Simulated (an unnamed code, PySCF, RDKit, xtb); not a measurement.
**B2H2S2F4: ranking a sample of isomers**

A sample of isomers of B2H2S2F4 is drawn. Aim: find which of them has the lowest free energy at 298.15 K, then its properties. The sample is small against all isomers, and the most stable one of this formula need not be in it. One structure proposed beforehand is put among the starts (marked given), to see whether the search confirms or beats it.

Plan: many cheap relaxations first (GFN2-xTB), then density-functional screening, relaxation at PBE0-D4/def2-SVP, vibrations (at GFN2-xTB) and a final energy. The numbers are computed, not measured.

6 further runs of the same task are left out: 6 set aside as unsound or not needed.

## 1. Candidates

Isomers were drawn by moving bonds and hydrogen atoms under normal valences; this is a sample, not all of them. O–O, O–halogen and N–halogen bonds and N–N–N chains are not drawn. That gives 12 candidates. 16 further drawn patterns joined in a later round (c192, c609, c018, c177, c349, c809, c271, c456 and others).

| label | SMILES | spin |
| --- | --- | --- |
| c029 | F[B@@H-]1[SH+][B@-]1(F)[S+](F)F | singlet |
| c123 | F[B-]1(F)[SH+][SH+][B-]1(F)F | singlet |
| c138 | F[S@+]1[BH2-][S@@+](F)[B-]1(F)F | singlet |
| c248 | F[B@@H-]1[SH+][B-](F)(F)[S@@+]1F | singlet |
| c443 | F[B@@H-]1[SH+][B@@-]1(F)[S+](F)F | singlet |
| c458 | F[B-](F)=[S+][B-](F)(F)[SH2+] | singlet |
| c518 | F[BH-](F)[S@+]1[SH+][B-]1(F)F | singlet |
| c520 | F[B@@H-]1[SH+][B-](F)(F)[S@+]1F | singlet |
| c622 | F[S@+]1[BH2-][S@+](F)[B-]1(F)F | singlet |
| c714 | F[B-](=[SH+])[SH+][B-](F)(F)F | singlet |
| c793 | F[B-]1(F)[SH+][B-](F)(F)[SH+]1 | singlet |
| c825 | F[SH+][B@-]1(F)[SH+][B-]1(F)F | singlet |

Candidates are built by distance geometry, with a force field where one applies, in up to four conformers (letters a to d).

## 2. First filter: tight binding

All 53 starts are relaxed the same way. One of them, c467a (drawn by moving bonds of c349b, generation 2, embedded by distance geometry and UFF), in full:

Input file start.xyz:

```xyz
10
c467a
B     -0.561819    -1.448171     1.158072
B      1.837572    -2.941454    -1.210031
F      2.413674    -3.232264     1.610976
F      3.040552    -3.696014    -1.627777
F      0.684947    -3.894839    -0.994694
F      1.429840    -1.930619    -2.211914
S      0.785109    -0.908378     0.877502
S      2.197242    -2.061316     0.382595
H     -0.798841    -2.598784     1.124039
H     -1.455970    -0.733522     1.445948
```

On the command line:

```bash
xtb start.xyz --gfn 2 --opt
```

Standard output, shortened:

```text
* xtb version 6.7.1
[...]
          :  # basis functions                  46          :
[...]
          :  # electrons                        48          :
[...]
          :  Hamiltonian                  GFN2-xTB          :
[...]
          :  net charge                          0          :
          :  unpaired electrons                  0          :
[...]
   *** convergence criteria satisfied after 13 iterations ***
[...]
   *** GEOMETRY OPTIMIZATION CONVERGED AFTER 27 ITERATIONS ***
[...]
   *** convergence criteria satisfied after 3 iterations ***
[...]
         ::                     SUMMARY                     ::
         :::::::::::::::::::::::::::::::::::::::::::::::::::::
         :: total energy             -29.080810352188 Eh    ::
         :: gradient norm              0.000772108420 Eh/a0 ::
         :: HOMO-LUMO gap              2.894966340858 eV    ::
         ::.................................................::
         :: SCC energy               -29.170131455615 Eh    ::
         :: -> isotropic ES            0.109761192476 Eh    ::
         :: -> anisotropic ES          0.000347535817 Eh    ::
         :: -> anisotropic XC         -0.006633665179 Eh    ::
         :: -> dispersion             -0.008049535387 Eh    ::
         :: repulsion energy           0.089321103427 Eh    ::
         :: add. restraining           0.000000000000 Eh    ::
         :: total charge               0.000000000000 e     ::
         :::::::::::::::::::::::::::::::::::::::::::::::::::::
[...]
        24        2.0000           -0.4253638             -11.5747 (HOMO)
        25                         -0.3189757              -8.6798 (LUMO)
[...]
     #   Z          covCN         q      C6AA      α(0)
     1   5          2.785     0.259    17.475     6.989
     2   5          2.692     0.639    13.314     6.126
     3   9          0.787    -0.206    11.300     3.971
     4   9          0.723    -0.289    12.201     4.125
     5   9          0.723    -0.283    12.143     4.115
     6   9          0.723    -0.304    12.376     4.154
     7  16          1.877    -0.046   142.934    20.122
     8  16          2.292     0.327   128.412    19.072
     9   1          0.942    -0.048     4.043     3.143
    10   1          0.941    -0.049     4.062     3.151
[...]
     #   Z sym  total        # sym  WBO       # sym  WBO       # sym  WBO
 ---------------------------------------------------------------------------
     1   5      3.267 --     7      1.244     9      0.986    10      0.975
     2   5      3.308 --     5      1.007     4      0.998     6      0.978
                             8      0.305
     3   9      1.166 --     8      1.093
     4   9      1.107 --     2      0.998
     5   9      1.115 --     2      1.007
     6   9      1.085 --     2      0.978
     7  16      2.477 --     1      1.244     8      1.152
     8  16      2.690 --     7      1.152     3      1.093     2      0.305
     9   1      0.998 --     1      0.986
    10   1      0.998 --     1      0.975
 ---------------------------------------------------------------------------
[...]
molecular dipole:
                 x           y           z       tot (Debye)
 q only:       -0.099       1.143       0.808
   full:       -0.271       0.906       0.658       2.929
molecular quadrupole (traceless):
[...]
          | TOTAL ENERGY              -29.080810352188 Eh   |
          | GRADIENT NORM               0.000772108420 Eh/α |
          | HOMO-LUMO GAP               2.894966340858 eV   |
           -------------------------------------------------
[...]
```

## 3. Distinct minima at GFN2-xTB

53 of the 53 relaxations converged. 53 distinct structures remain, the lowest 22 here:

| label | start | SMILES after | spin | energy (kcal/mol) | note |
| --- | --- | --- | --- | --- | --- |
| c714b | drawn | FB(F)F.FB(S)S | singlet | -0.4 | fell apart |
| c793a | given | F[B-]1(F)[SH+][B-](F)(F)[SH+]1 | singlet | 0.0 |  |
| c793b | drawn | F[B-]1(F)[SH+][B-](F)(F)[SH+]1 | singlet | 0.3 |  |
| c714a | drawn | FB(F)F.FB(S)S | singlet | 1.1 | fell apart |
| c458c | drawn | FB(F)SB(F)F.S | singlet | 3.5 | fell apart |
| c609b | drawn | FB(F)SS.FBF | singlet | 4.0 | fell apart |
| c458a | drawn | [F][B]([F])[S][B]([F])[F].[SH2] ‡ | singlet | 4.1 | loosely bound |
| c458b | drawn | FB(F)SB(F)F.S | singlet | 4.2 | loosely bound |
| c609a | drawn | FB(F)SS.FBF | singlet | 5.5 | fell apart |
| c518a | drawn | FB(F)SS.FBF | singlet | 5.7 | fell apart |
| c518c | drawn | FBF.F[B-]1(F)S[SH+]1 | singlet | 11.2 | fell apart |
| c518b | drawn | FBF.F[B-]1(F)S[SH+]1 | singlet | 11.4 | fell apart |
| c456a | drawn | [F][B]([F])[F].[F][S]1[BH2][S]1 ‡ | singlet | 30.1 | loosely bound |
| c123b | drawn | FB(F)B(F)F.SS | singlet | 30.4 | fell apart |
| c456b | drawn | FB(F)F.F[S@@+]1[BH2-]S1 | singlet | 31.1 | fell apart |
| c123a | drawn | FB(F)B(F)F.SS | singlet | 31.1 | fell apart |
| c248a | drawn | F[B@@H-]1[SH+][B-](F)(F)[S@@+]1F | singlet | 34.1 |  |
| c520a | drawn | F[B@@H-]1[SH+][B-](F)(F)[S@+]1F | singlet | 35.1 |  |
| c923a | drawn | FBF.F[B@@H-]1S[S@+]1F | singlet | 36.1 | fell apart |
| c923b | drawn | FBF.F[B@@H-]1S[S@@+]1F | singlet | 36.2 | fell apart |
| c467a | drawn | [BH2][S][S][F].[F][B]([F])[F] ‡ | singlet | 36.5 | loosely bound |
| c467b | drawn | [BH2][S][S][F].[F][B]([F])[F] ‡ | singlet | 37.1 | loosely bound |

‡ marks the bonded skeleton alone, with all bonds drawn single: no Lewis structure was assigned that passes a check against the bond lengths.

## 4. Second filter: single points

A choice of the minima (the low ones first, few conformers of a pattern, up to a cap) and the lowest that fell apart get a single point at r2SCAN-D4/def2-SVP on the tight-binding geometry, and one at HF/STO-3G for comparison. Some singlets are also tried as triplets at the same geometry (label ending in t). The first, c793a:

Input file input.yaml:

```yaml
basis:
  gaussian:
    orbitals: def2-SVP
crystal:
  periodic: [false, false, false]
  atoms:
    - {symbol: B, position_ang: [0.471557, -1.153820, 0.565066]}
    - {symbol: B, position_ang: [-0.455998, 1.143569, -0.564394]}
    - {symbol: F, position_ang: [1.052188, -1.168564, 1.762132]}
    - {symbol: F, position_ang: [0.375025, -2.329947, -0.049414]}
    - {symbol: F, position_ang: [-0.360420, 2.320334, 0.048906]}
    - {symbol: F, position_ang: [-1.036507, 1.156171, -1.761383]}
    - {symbol: S, position_ang: [-1.340312, -0.224569, 0.668042]}
    - {symbol: S, position_ang: [1.358170, 0.214785, -0.666981]}
    - {symbol: H, position_ang: [-1.073643, 0.437107, 1.794249]}
    - {symbol: H, position_ang: [1.092841, -0.446166, -1.793222]}
hamiltonian:
  xc: r2scan
  dispersion: d4
scf:
  lower_state_search: "off"
output:
  orbitals: {seedname: orbitals}
```

On the command line:

```bash
dft run input.yaml --threads 2 --pin off --max-ram 6090MiB --events-out events.jsonl --progress --plain --runs-dir runs
```

Standard output, shortened:

```text
Warning: RAYON_NUM_THREADS=2 ignored (pool sized by the plan → 2); use --threads N
Functional definition: r2SCAN
  name "r2SCAN"
[...]
1426 factors; their error is unknown
[...]
mean field -33908.47420522 eV, -1246.1134430526 hartree, gradient 4.2e-6 eV, S^2 0.000000; 0 other end points of the search recorded, 0 dependent functions left out
reference -33908.47421459 eV, -1246.1134433967 hartree; 40, 40 occupied and 90, 90 virtual orbitals, 1426 factors
Total energy: -33908.55166700 eV, -1246.1162897203 hartree
Checks for a lower state left out: stability, starts, cluster_reference, orbital_swaps, neighbouring_geometries, increment
```

It took 2.8 s on 2 threads of Arm Neoverse V2, shared host; peak memory 0.17 GiB.

Relative energies in kcal/mol, each column from its lowest structure that stays in one piece:

| label | SMILES | spin | GFN2-xTB | HF/STO-3G | r2SCAN-D4/def2-SVP |
| --- | --- | --- | --- | --- | --- |
| c714b | FB(F)F.FB(S)S | singlet | -0.4 | 0.2 | -2.1 |
| c793a | F[B-]1(F)[SH+][B-](F)(F)[SH+]1 | singlet | 0.0 | 0.0 | 0.0 |
| c793b | F[B-]1(F)[SH+][B-](F)(F)[SH+]1 | singlet | 0.3 | 0.4 | 0.7 |
| c458b | FB(F)SB(F)F.S | singlet | 4.2 | 6.9 | 2.6 |
| c458a | [F][B]([F])[S][B]([F])[F].[SH2] ‡ | singlet | 4.1 | 10.2 | 5.9 |
| c458bt | FB(F)SB(F)F.S | triplet | – | – | 142.3 |
| c793at | F[B-]1(F)[SH+][B-](F)(F)[SH+]1 | triplet | – | – | 146.1 |

‡ marks the bonded skeleton alone, with all bonds drawn single: no Lewis structure was assigned that passes a check against the bond lengths.

## 5. Third filter: density-functional geometries

4 candidates are relaxed at PBE0-D4/def2-SVP (chosen among the lowest in one piece); 1 did not finish. The first, c793a:

input.yaml: that of step 4 with these lines changed.

```diff
@@ -1,4 +1,3 @@
 basis:
-  gaussian:
-    orbitals: def2-SVP
+  gaussian: {orbitals: def2-SVP}
 crystal:
@@ -16,8 +15,4 @@
     - {symbol: H, position_ang: [1.092841, -0.446166, -1.793222]}
-hamiltonian:
-  xc: r2scan
-  dispersion: d4
-scf:
-  lower_state_search: "off"
-output:
-  orbitals: {seedname: orbitals}
+hamiltonian: {xc: pbe0, dispersion: d4}
+scf: {lower_state_search: "off"}
+relax: {f_tol: 0.006}
```

On the command line:

```bash
dft run input.yaml --threads 2 --pin off --max-ram 6090MiB --events-out events.jsonl --progress --plain --runs-dir runs
```

Standard output, shortened:

```text
Warning: RAYON_NUM_THREADS=2 ignored (pool sized by the plan → 2); use --threads N
[...]
Functional definition: PBE0
  name "PBE0"
[...]
1352 factors; integrals over basis functions are off by at most 2.3e-4 eV
[...]
mean field -33895.61539381 eV, -1245.6408904491 hartree, gradient 6.4e-6 eV, S^2 0.000000; 0 other end points of the search recorded, 0 dependent functions left out
[...]
reference -33895.61541883 eV, -1245.6408913686 hartree; 40, 40 occupied and 90, 90 virtual orbitals, 1352 factors
relax step   1: F+E_penalty+E_count = -33895.89082128 eV  Δ(F+E_penalty+E_count) = +0.000e0 eV  max|allowed force component| = 5.873e-1 eV/Å  Δτ_max = 0.0000 Å  (14 SCF iters, accepted)
[...]
relax step   4: F+E_penalty+E_count = -33895.93251207 eV  Δ(F+E_penalty+E_count) = -8.153e-4 eV  max|allowed force component| = 2.378e-2 eV/Å  Δτ_max = 0.0142 Å  (20 SCF iters, accepted)
[...]
Atom 1 at    -0.451084     1.129238    -0.556803 Å, force    -0.001810     0.001866     0.000709 eV/Å
Atom 2 at     1.058058    -1.128893     1.762771 Å, force    -0.000312     0.001125     0.000317 eV/Å
Atom 3 at     0.348768    -2.317153    -0.076569 Å, force    -0.000276     0.000128    -0.001395 eV/Å
Atom 4 at    -0.333305     2.307633     0.075512 Å, force     0.000374    -0.000394     0.001129 eV/Å
Atom 5 at    -1.041465     1.116580    -1.762444 Å, force     0.000291    -0.001258    -0.000820 eV/Å
Atom 6 at    -1.333513    -0.225621     0.657699 Å, force    -0.001038     0.000705     0.002094 eV/Å
Atom 7 at     1.350229     0.216074    -0.655845 Å, force     0.002150    -0.001367    -0.004207 eV/Å
Atom 8 at    -1.089142     0.438444     1.808666 Å, force     0.000202    -0.000902    -0.001962 eV/Å
Atom 9 at     1.106866    -0.447762    -1.807178 Å, force     0.000667     0.001298     0.002058 eV/Å
Dipole moment:     0.000544     0.000322     0.000233 e Å
Checks for a lower state left out: stability, starts, cluster_reference, orbital_swaps, neighbouring_geometries, increment
```

It took 16 s on 2 threads of Arm Neoverse V2, shared host; peak memory 0.29 GiB.

Energy change by step (eV): 0.0000, -0.0336, -0.0409, -0.0417, -0.0418.

After the run. Bond lengths: B1–F3 1.343 Å, B1–F4 1.342 Å, B2–F5 1.343 Å, B2–F6 1.342 Å, B1–S7 2.022 Å, B2–S7 2.022 Å, B1–S8 2.022 Å, B2–S8 2.022 Å, S7–H9 1.351 Å, S8–H10 1.351 Å. Some angles: F3–B1–F4 118.0°, F3–B1–S7 110.1°, F3–B1–S8 110.0°, F4–B1–S7 109.9°, F4–B1–S8 110.1°, S7–B1–S8 96.6°, F5–B2–F6 118.0°, F5–B2–S7 110.1°, F5–B2–S8 110.0°, F6–B2–S7 109.9°.

## 6. Ranking at PBE0-D4/def2-SVP

| label | spin | r2SCAN-D4/def2-SVP (kcal/mol) | PBE0-D4/def2-SVP, relaxed (kcal/mol) | time | note |
| --- | --- | --- | --- | --- | --- |
| c793a | singlet | 0.0 | 0.0 | 16 s |  |
| c793b | singlet | 0.7 | 0.1 | 44 s |  |
| c458b | singlet | 2.6 | 3.4 | 56 s | fell apart (FB(F)SB(F)F.S) |

c793a: Bond lengths: B1–F3 1.343 Å, B1–F4 1.342 Å, B2–F5 1.343 Å, B2–F6 1.342 Å, B1–S7 2.022 Å, B2–S7 2.022 Å, B1–S8 2.022 Å, B2–S8 2.022 Å, S7–H9 1.351 Å, S8–H10 1.351 Å. Some angles: F3–B1–F4 118.0°, F3–B1–S7 110.1°, F3–B1–S8 110.0°, F4–B1–S7 109.9°, F4–B1–S8 110.1°, S7–B1–S8 96.6°, F5–B2–F6 118.0°, F5–B2–S7 110.1°, F5–B2–S8 110.0°, F6–B2–S7 109.9°.

c793b: Bond lengths: B1–F3 1.339 Å, B1–F4 1.344 Å, B2–F5 1.344 Å, B2–F6 1.339 Å, B1–S7 2.022 Å, B2–S7 2.022 Å, B1–S8 2.022 Å, B2–S8 2.022 Å, S7–H9 1.351 Å, S8–H10 1.351 Å. Some angles: F3–B1–F4 118.5°, F3–B1–S7 108.6°, F3–B1–S8 108.6°, F4–B1–S7 111.0°, F4–B1–S8 111.0°, S7–B1–S8 97.0°, F5–B2–F6 118.5°, F5–B2–S7 111.0°, F5–B2–S8 111.0°, F6–B2–S7 108.6°.

c458b: Bond lengths: B1–F3 1.316 Å, B1–F4 1.319 Å, B2–F5 1.317 Å, B2–F6 1.317 Å, B1–S7 1.808 Å, B2–S7 1.842 Å, S8–H9 1.350 Å, S8–H10 1.350 Å. Angles: F3–B1–F4 117.7°, F3–B1–S7 118.4°, F4–B1–S7 123.9°, F5–B2–F6 119.2°, F5–B2–S7 122.6°, F6–B2–S7 116.4°, B1–S7–B2 102.5°, H9–S8–H10 92.8°.

## 7. Are they minima? Harmonic frequencies

The lowest few go on as finalists (c458b drops out). In this search the thermal terms come from GFN2-xTB at its own nearest minimum. The first, c793a:

Input file start.xyz:

```xyz
10
c793a
B      0.467488    -1.139640     0.557192
B     -0.451084     1.129238    -0.556803
F      1.058058    -1.128893     1.762771
F      0.348768    -2.317153    -0.076569
F     -0.333305     2.307633     0.075512
F     -1.041465     1.116580    -1.762444
S     -1.333513    -0.225621     0.657699
S      1.350229     0.216074    -0.655845
H     -1.089142     0.438444     1.808666
H      1.106866    -0.447762    -1.807178
```

On the command line:

```bash
xtb start.xyz --gfn 2 --ohess tight
```

Standard output, shortened:

```text
* xtb version 6.7.1
[...]
          :  # basis functions                  46          :
[...]
          :  # electrons                        48          :
[...]
          :  Hamiltonian                  GFN2-xTB          :
[...]
          :  net charge                          0          :
          :  unpaired electrons                  0          :
[...]
   *** convergence criteria satisfied after 13 iterations ***
[...]
   *** GEOMETRY OPTIMIZATION CONVERGED AFTER 7 ITERATIONS ***
[...]
   *** convergence criteria satisfied after 3 iterations ***
[...]
         ::                     SUMMARY                     ::
         :::::::::::::::::::::::::::::::::::::::::::::::::::::
         :: total energy             -29.138995255830 Eh    ::
         :: gradient norm              0.000087239977 Eh/a0 ::
         :: HOMO-LUMO gap              5.510451702799 eV    ::
         ::.................................................::
         :: SCC energy               -29.219849060580 Eh    ::
         :: -> isotropic ES            0.130069870357 Eh    ::
         :: -> anisotropic ES          0.000752557950 Eh    ::
         :: -> anisotropic XC         -0.010457864940 Eh    ::
         :: -> dispersion             -0.007858691886 Eh    ::
         :: repulsion energy           0.080853804750 Eh    ::
         :: add. restraining           0.000000000000 Eh    ::
         :: total charge              -0.000000000000 e     ::
         :::::::::::::::::::::::::::::::::::::::::::::::::::::
[...]
        24        2.0000           -0.4477529             -12.1840 (HOMO)
        25                         -0.2452474              -6.6735 (LUMO)
[...]
molecular dipole:
                 x           y           z       tot (Debye)
 q only:        0.001       0.000       0.001
   full:        0.000       0.000       0.000       0.002
molecular quadrupole (traceless):
[...]
          | TOTAL ENERGY              -29.138995255837 Eh   |
          | TOTAL ENTHALPY            -29.091275940170 Eh   |
          | TOTAL FREE ENERGY         -29.135689386494 Eh   |
          | GRADIENT NORM               0.000087410534 Eh/α |
[...]
```

## 8. Thermal terms of the finalists

As xtb prints them, at 298.15 K, with its own treatment of low modes:

| label | SMILES | spin | lowest mode (cm⁻¹) | zero-point (kcal/mol) | G − E (kcal/mol) |
| --- | --- | --- | --- | --- | --- |
| c793a | F[B-]1(F)[SH+][B-](F)(F)[SH+]1 | singlet | 28 | 23.3 | 2.1 |
| c793b | F[B-]1(F)[SH+][B-](F)(F)[SH+]1 | singlet | 33 | 23.3 | 2.1 |

## 9. Last filter: a higher level

Each finalist gets a single point at CCSD(T)/def2-SVP + MP2/def2-TZVPP - MP2/def2-SVP.

c793a, CCSD(T)/def2-SVP:

Input file input.yaml:

```yaml
crystal:
  periodic: [false, false, false]
  atoms:
    - {symbol: B, position_ang: [0.467488, -1.139640, 0.557192]}
    - {symbol: B, position_ang: [-0.451084, 1.129238, -0.556803]}
    - {symbol: F, position_ang: [1.058058, -1.128893, 1.762771]}
    - {symbol: F, position_ang: [0.348768, -2.317153, -0.076569]}
    - {symbol: F, position_ang: [-0.333305, 2.307633, 0.075512]}
    - {symbol: F, position_ang: [-1.041465, 1.116580, -1.762444]}
    - {symbol: S, position_ang: [-1.333513, -0.225621, 0.657699]}
    - {symbol: S, position_ang: [1.350229, 0.216074, -0.655845]}
    - {symbol: H, position_ang: [-1.089142, 0.438444, 1.808666]}
    - {symbol: H, position_ang: [1.106866, -0.447762, -1.807178]}
basis:
  gaussian:
    orbitals: def2-SVP
correlation:
  method: ccsd_t
  frozen_orbitals: {B: 1, F: 1, H: 0, S: 5}
```

On the command line:

```bash
dft run input.yaml --threads 2 --pin off --max-ram 6090MiB --events-out events.jsonl --progress --plain --runs-dir runs
```

Standard output, shortened:

```text
Warning: RAYON_NUM_THREADS=2 ignored (pool sized by the plan → 2); use --threads N
Functional definition: HF
  name "HF"
[...]
1214 factors; integrals over basis functions are off by at most 1.0e-3 eV
[...]
mean field -33824.42394601 eV, -1243.0246529978 hartree, gradient 1.2e-6 eV, S^2 0.000000; 0 other end points of the search recorded, 0 dependent functions left out
16 core orbitals not correlated: weight in the atoms' cores, before any rotation towards them, 1.000 or more for the frozen orbitals, at most 0.000 for the correlated occupied ones
reference -33824.42394601 eV, -1243.0246529978 hartree; 24, 24 occupied and 90, 90 virtual orbitals, 1214 factors
second order -32.19489379 eV of doubles, -0.00000000 eV of singles
cycle   1  -32.45487462 eV  change   -2.6e-1 eV  update   1.3e-1
[...]
cycle   9  -33.28691287 eV  change   -7.6e-7 eV  update   1.2e-5
perturbative correction -0.77101437 eV, -0.0283342555 hartree
Total energy: -33858.48187325 eV, -1244.2762587386 hartree
```

Run time: 41 s. Hardware: 2 threads of Arm Neoverse V2, shared host; peak memory 0.88 GiB.

(Continued in part 2 of 2.)
